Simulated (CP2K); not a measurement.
**CH6FGaSi (SMILES C[SiH2][GaH][F]): PM6**

What is the vertical singlet–triplet gap of CH6FGaSi at PM6? 

The calculation is run with CP2K 2026.2.

1 further run of the same task is left out (it didn't finish).

### Step 1. The system as given

CH6FGaSi: 10 atoms, total charge 0, spin state singlet. SMILES: `C[SiH2][GaH][F]`. Geometry: a GFN2-xTB relaxation, a rough one for these elements and not checked as a minimum. This is one conformer, not always the lowest.

Bond lengths: C1–Si2 1.907 Å, Si2–Ga3 2.423 Å, Ga3–F4 1.774 Å, C1–H5 1.086 Å, C1–H6 1.088 Å, C1–H7 1.088 Å, Si2–H8 1.478 Å, Si2–H9 1.478 Å, Ga3–H10 1.615 Å. Some angles: C1–Si2–Ga3 106.8°, Si2–Ga3–F4 119.1°, C1–Si2–H8 109.9°, C1–Si2–H9 109.8°, Ga3–Si2–H8 111.0°, Ga3–Si2–H9 111.5°, Si2–C1–H5 111.9°, Si2–C1–H6 110.8°, Si2–C1–H7 110.9°, Si2–Ga3–H10 136.5°.

### Step 2. A single-point energy at PM6

Input file molecule.inp:

```
&GLOBAL
    PROJECT_NAME molecule
    RUN_TYPE ENERGY
    PRINT_LEVEL MEDIUM
&END GLOBAL

&FORCE_EVAL
    METHOD Quickstep
    &DFT
        ! Quickstep
        &QS
            METHOD PM6
            EPS_DEFAULT 1.0E-10
            &SE
                &COULOMB
                    CUTOFF [angstrom] 50
                    RC_RANGE [angstrom] 0
                &END COULOMB
                &EXCHANGE
                    CUTOFF [angstrom] 50
                    RC_RANGE [angstrom] 0
                &END EXCHANGE
            &END SE
        &END QS
        ! isolated system
        &POISSON
            PERIODIC NONE
            POISSON_SOLVER ANALYTIC
        &END POISSON
        &SCF
            SCF_GUESS ATOMIC
            EPS_SCF 1.0E-07
            MAX_SCF 40
            &OT
                MINIMIZER DIIS
                PRECONDITIONER FULL_ALL
            &END OT
            &OUTER_SCF
                EPS_SCF 1.0E-07
                MAX_SCF 10
            &END OUTER_SCF
        &END SCF
        ! extra output
        &PRINT
            &MOMENTS
                PERIODIC F
                REFERENCE COM
                MAX_MOMENT 1
            &END MOMENTS
            &MO_CUBES
                NLUMO 3
                NHOMO -1
                WRITE_CUBE F
            &END MO_CUBES
            &HIRSHFELD OFF
            &END HIRSHFELD
        &END PRINT
    &END DFT
    &SUBSYS
        ! vacuum box
        &CELL
            ABC 15.8 18 14.4
            PERIODIC NONE
        &END CELL
        &COORD
            SCALED T
            C    0.51255348   0.61398306   0.50788681
            Si   0.43553956   0.53268472   0.49965486
            Ga   0.52036741   0.42085417   0.48915833
            F    0.47000918   0.33305917   0.49855139
            H    0.47985032   0.66694083   0.51185000
            H    0.55406741   0.61560417   0.44762639
            H    0.55243070   0.60895139   0.56917708
            H    0.38064652   0.53098917   0.58275556
            H    0.38070348   0.54180694   0.41724444
            H    0.61935348   0.40108972   0.47589306
        &END COORD
    &END SUBSYS
&END FORCE_EVAL
```

Started as:

```sh
$ OMP_NUM_THREADS=1 cp2k.psmp molecule.inp > molecule.out
```

What it wrote:

```text
CP2K| version string:                                       CP2K version 2026.2
 CP2K| Input file name                                              molecule.inp

 GLOBAL| Basis set file name                                           BASIS_SET
 GLOBAL| Potential file name                                           POTENTIAL
 GLOBAL| Coordinate file name                                      __STD_INPUT__
 GLOBAL| Method name                                                        CP2K
 GLOBAL| Project name                                                   molecule
 GLOBAL| Run type                                                         ENERGY
 GLOBAL| FFT library                                                       FFTW3
 GLOBAL| Diagonalization library                                       ScaLAPACK
 GLOBAL| Global print level                                               MEDIUM
 GLOBAL| Total number of message passing processes                             1
 GLOBAL| Number of threads for this process                                    1
 GLOBAL| CPU model name                          AMD EPYC 7R43 64-Core Processor

 CELL| Volume [angstrom^3]:                                          4095.360000
 CELL| Vector a [angstrom]:      15.800     0.000     0.000   |a| =    15.800000
 CELL| Vector b [angstrom]:       0.000    18.000     0.000   |b| =    18.000000
 CELL| Vector c [angstrom]:       0.000     0.000    14.400   |c| =    14.400000
 CELL| Angle (b,c), alpha [degree]:                                    90.000000
 CELL| Angle (a,c), beta  [degree]:                                    90.000000
 CELL| Angle (a,b), gamma [degree]:                                    90.000000
 CELL| Numerically orthorhombic:                                             YES
 CELL| Periodicity                                                          NONE

 GENERATE|  Preliminary Number of Bonds generated:                             0
 GENERATE|  Achieved consistency in connectivity generation.

                                   2008 - 2015

 SEMIEMPIRICAL|                             Coulomb Integral cutoff/taper values
 SEMIEMPIRICAL| Cutoff [a.u.]                                             94.486
 SEMIEMPIRICAL| Taper  [a.u.]                                             94.486
 SEMIEMPIRICAL| Range  [a.u.]                                              0.000

 SEMIEMPIRICAL|                            Exchange Integral cutoff/taper values
 SEMIEMPIRICAL| Cutoff [a.u.]                                             94.486
 SEMIEMPIRICAL| Taper  [a.u.]                                             94.486
 SEMIEMPIRICAL| Range  [a.u.]                                              0.000

 ATOMIC KIND INFORMATION

  1. Atomic kind: C                                     Number of atoms:       1

     Orbital Basis Set                                             Carbon_STO-6G

       Number of orbital shell sets:                                           2
       Number of orbital shells:                                               2
       Number of primitive Cartesian functions:                               12
       Number of Cartesian basis functions:                                    4
       Number of spherical basis functions:                                    4
       Norm type:                                                              2

     AE Potential information for                                         Carbon
       Gaussian exponent of the core charge distribution:               3.373250
       Electronic configuration (s p d ...):                       2   2   0   0

  2. Atomic kind: Si                                    Number of atoms:       1

     Orbital Basis Set                                            Silicon_STO-6G

       Number of orbital shell sets:                                           3
       Number of orbital shells:                                               3
       Number of primitive Cartesian functions:                               18
       Number of Cartesian basis functions:                                   10
       Number of spherical basis functions:                                    9
       Norm type:                                                              2

     AE Potential information for                                        Silicon
       Gaussian exponent of the core charge distribution:               1.623245
       Electronic configuration (s p d ...):                       2   2   0   0

  3. Atomic kind: Ga                                    Number of atoms:       1

     Orbital Basis Set                                            Gallium_STO-6G

       Number of orbital shell sets:                                           2
       Number of orbital shells:                                               2
       Number of primitive Cartesian functions:                               12
       Number of Cartesian basis functions:                                    4
       Number of spherical basis functions:                                    4
       Norm type:                                                              2

     AE Potential information for                                        Gallium
       Gaussian exponent of the core charge distribution:               1.259763
       Electronic configuration (s p d ...):                       2   1   0   0

  4. Atomic kind: F                                     Number of atoms:       1

     Orbital Basis Set                                           Fluorine_STO-6G

       Number of orbital shell sets:                                           2
       Number of orbital shells:                                               2
       Number of primitive Cartesian functions:                               12
       Number of Cartesian basis functions:                                    4
       Number of spherical basis functions:                                    4
       Norm type:                                                              2

     AE Potential information for                                       Fluorine
       Gaussian exponent of the core charge distribution:               3.858025
       Electronic configuration (s p d ...):                       2   5   0   0

  5. Atomic kind: H                                     Number of atoms:       6

     Orbital Basis Set                                           Hydrogen_STO-6G

       Number of orbital shell sets:                                           1
       Number of orbital shells:                                               1
       Number of primitive Cartesian functions:                                6
       Number of Cartesian basis functions:                                    1
       Number of spherical basis functions:                                    1
       Norm type:                                                              2

     AE Potential information for                                       Hydrogen
       Gaussian exponent of the core charge distribution:              12.500000
       Electronic configuration (s p d ...):                       1   0   0   0

 MOLECULE KIND INFORMATION

 All atoms are their own molecule, skipping detailed information

 TOTAL NUMBERS AND MAXIMUM NUMBERS

  Total number of            - Atomic kinds:                                   5
                             - Atoms:                                         10
                             - Shell sets:                                    15
                             - Shells:                                        15
                             - Primitive Cartesian functions:                 90
                             - Cartesian basis functions:                     28
                             - Spherical basis functions:                     27

  Maximum angular momentum of the orbital basis functions:                     2

 MODULE QUICKSTEP: ATOMIC COORDINATES IN ANGSTROM

   Atom Kind Element         X             Y             Z       Z(eff)     Mass
      1    1 C     6      8.098345     11.051695      7.313570   4.0000  12.0107
      2    2 Si   14      6.881525      9.588325      7.195030   4.0000  28.0855
      3    3 Ga   31      8.221805      7.575375      7.043880   3.0000  69.7230
[... 6 lines of this table left out ...]
     10    5 H     1      9.785785      7.219615      6.852860   1.0000   1.0079

 SCF PARAMETERS         Density guess:                                    ATOMIC
                        --------------------------------------------------------
                        max_scf:                                              40
                        max_scf_history:                                       0
                        max_diis:                                              4
                        --------------------------------------------------------
                        eps_scf:                                        1.00E-07
                        eps_scf_history:                                0.00E+00
                        eps_diis:                                       0.00E+00
                        eps_eigval:                                     1.00E-05
                        --------------------------------------------------------
                        level_shift [a.u.]:                             0.000000
                        --------------------------------------------------------
                        Outer loop SCF in use
                        No variables optimised in outer loop
                        eps_scf                                         1.00E-07
                        max_scf                                               10
                        No outer loop optimization
                        step_size                                       5.00E-01

 PW_GRID| Information for grid number                                          1
 PW_GRID| Cutoff [a.u.]                                                      1.0
 PW_GRID| spherical cutoff:                                                   NO
 PW_GRID|   Bounds   1             -7       7                Points:          15
 PW_GRID|   Bounds   2             -7       7                Points:          15
 PW_GRID|   Bounds   3             -7       7                Points:          15
 PW_GRID| Volume element (a.u.^3)   8.189         Volume (a.u.^3)     27636.8595
 PW_GRID| Grid span                                                    FULLSPACE

 POISSON| Solver                                                        ANALYTIC
 POISSON| Periodicity                                                       NONE

 Extrapolation method: initial_guess

 Number of electrons:                                                         24
 Number of occupied orbitals:                                                 12
 Number of molecular orbitals:                                                12

 Number of orbital functions:                                                 27
 Number of independent orbital functions:                                     27

 SCF WAVEFUNCTION OPTIMIZATION

  ----------------------------------- OT ---------------------------------------
  Minimizer      : DIIS                : direct inversion
                                         in the iterative subspace
                                         using   7 DIIS vectors
                                         safer DIIS on
  Preconditioner : FULL_ALL            : diagonalization, state selective
  Precond_solver : DEFAULT
  stepsize       :    0.15000000                  energy_gap     :    0.08000000
  eps_taylor     :   0.10000E-15                  max_taylor     :             4
  ----------------------------------- OT ---------------------------------------

  Step     Update method      Time    Convergence         Total energy    Change
  ------------------------------------------------------------------------------
     1 OT DIIS     0.15E+00    0.0     0.25891773       -25.6159222403 -2.56E+01
     2 OT DIIS     0.15E+00    0.0     0.19779191       -27.9318654966 -2.32E+00
     3 OT DIIS     0.15E+00    0.0     0.12886340       -28.7549183871 -8.23E-01
[... 36 lines of this table left out ...]
    40 OT DIIS     0.15E+00    0.0     0.00045427       -29.7806843052 -3.81E-05

  Leaving inner SCF loop after reaching    40 steps.

  Core-core repulsion energy [eV]:                           1098.61902338543973
  Core Hamiltonian energy [eV]:                             -1317.60210928027209
  Two-electron integral energy [eV]:                        -1182.78109249036356
  Electronic energy [eV]:                                   -1908.99265552545376

  Total energy [eV]:                                         -810.37363214001414

  Atomic reference energy [eV]:                               805.77782190962319
  Heat of formation [kcal/mol]:                              -105.98191004118817

  outer SCF iter =    1 RMS gradient =   0.45E-03 energy =        -29.7806843052

  ----------------------------------- OT ---------------------------------------
  Minimizer      : DIIS                : direct inversion
                                         in the iterative subspace
                                         using   7 DIIS vectors
                                         safer DIIS on
  Preconditioner : FULL_ALL            : diagonalization, state selective
  Precond_solver : DEFAULT
  stepsize       :    0.15000000                  energy_gap     :    0.08000000
  eps_taylor     :   0.10000E-15                  max_taylor     :             4
  ----------------------------------- OT ---------------------------------------

  Step     Update method      Time    Convergence         Total energy    Change
  ------------------------------------------------------------------------------
     1 OT DIIS     0.15E+00    0.0     0.00182724       -29.7807097552 -2.54E-05
     2 OT DIIS     0.15E+00    0.0     0.00109213       -29.7808389969 -1.29E-04
     3 OT DIIS     0.15E+00    0.0     0.00022571       -29.7809133194 -7.43E-05
[... 6 lines of this table left out ...]
    10 OT DIIS     0.15E+00    0.0     0.00000010       -29.7809178035 -1.16E-12

  *** SCF run converged in    10 steps ***

  Core-core repulsion energy [eV]:                           1098.61902338543973
  Core Hamiltonian energy [eV]:                             -1317.41077995029787
  Two-electron integral energy [eV]:                        -1183.17645877094765
  Electronic energy [eV]:                                   -1908.99900933577169

  Total energy [eV]:                                         -810.37998595033218

  Atomic reference energy [eV]:                               805.77782190962319
  Heat of formation [kcal/mol]:                              -106.12843239955097

  outer SCF iter =    2 RMS gradient =   0.97E-07 energy =        -29.7809178035
  outer SCF loop converged in   2 iterations or   50 steps

 POPULATION ANALYSIS

  # Atom   Element   Kind        Atomic population                    Net charge
       1      C         1                 4.776771                     -0.776771
       2      Si        2                 3.578515                      0.421485
       3      Ga        3                 2.997277                      0.002723
[... 6 lines of this table left out ...]
      10      H         5                 0.899170                      0.100830
 # Total charge                          24.000000                      0.000000

 SE_DIPOLE| Dipole type                                             non-periodic
 SE_DIPOLE| Moment [a.u.]          -0.33014929      -1.58883870       0.05014242
 SE_DIPOLE| Moment [Debye]         -0.83915572      -4.03842478       0.12744931
 SE_DIPOLE| Derivative [a.u.]       0.00000000       0.00000000       0.00000000

 *** WARNING in qs_scf_post_se.F:140 :: Printing of MO cube files not ***
 *** implemented for Semi-Empirical method.                           ***

 ENERGY| Total FORCE_EVAL ( QS ) energy [hartree]            -29.780917803453779

 MEMORY| Estimated peak process memory [MiB]                                 188

 -------------------------------------------------------------------------------
 ----                             MULTIGRID INFO                            ----
 -------------------------------------------------------------------------------
 total grid count     :          3660              cutoff [a.u.]            1.00

 -------------------------------------------------------------------------------
 -                                                                             -
 -                                T I M I N G                                  -
 -                                                                             -
 -------------------------------------------------------------------------------
 SUBROUTINE                       CALLS  ASD         SELF TIME        TOTAL TIME
                                MAXIMUM       AVERAGE  MAXIMUM  AVERAGE  MAXIMUM
 CP2K                                 1  1.0    0.004    0.004    0.593    0.593
 qs_energies                          1  2.0    0.000    0.000    0.581    0.581
 scf_env_do_scf                       1  3.0    0.000    0.000    0.578    0.578
 scf_env_do_scf_inner_loop           50  4.0    0.003    0.003    0.564    0.564
 qs_scf_new_mos                      50  5.0    0.000    0.000    0.518    0.518
 qs_scf_loop_do_ot                   50  6.0    0.000    0.000    0.518    0.518
 ot_scf_mini                         50  7.0    0.000    0.000    0.495    0.495
 dbcsr_multiply_generic            1081 10.3    0.024    0.024    0.444    0.444
 ot_mini                             50  8.0    0.000    0.000    0.343    0.343
 qs_ot_get_derivative                50  9.0    0.000    0.000    0.266    0.266
 make_m2s                          2162 11.3    0.013    0.013    0.206    0.206
 qs_ot_get_derivative_diag           39 10.0    0.001    0.001    0.170    0.170
 make_images                       2162 12.3    0.035    0.035    0.122    0.122
 multiply_cannon                   1081 11.3    0.071    0.071    0.116    0.116
 qs_ot_get_p                         52  7.9    0.000    0.000    0.111    0.111
 -------------------------------------------------------------------------------

 -------------------------------------------------------------------------------
```

Run time: 1.6 s. Hardware: 1 thread of AMD EPYC 7R43 (Zen 3), shared host; peak memory 0.18 GiB.

[end of part 1 of 2]
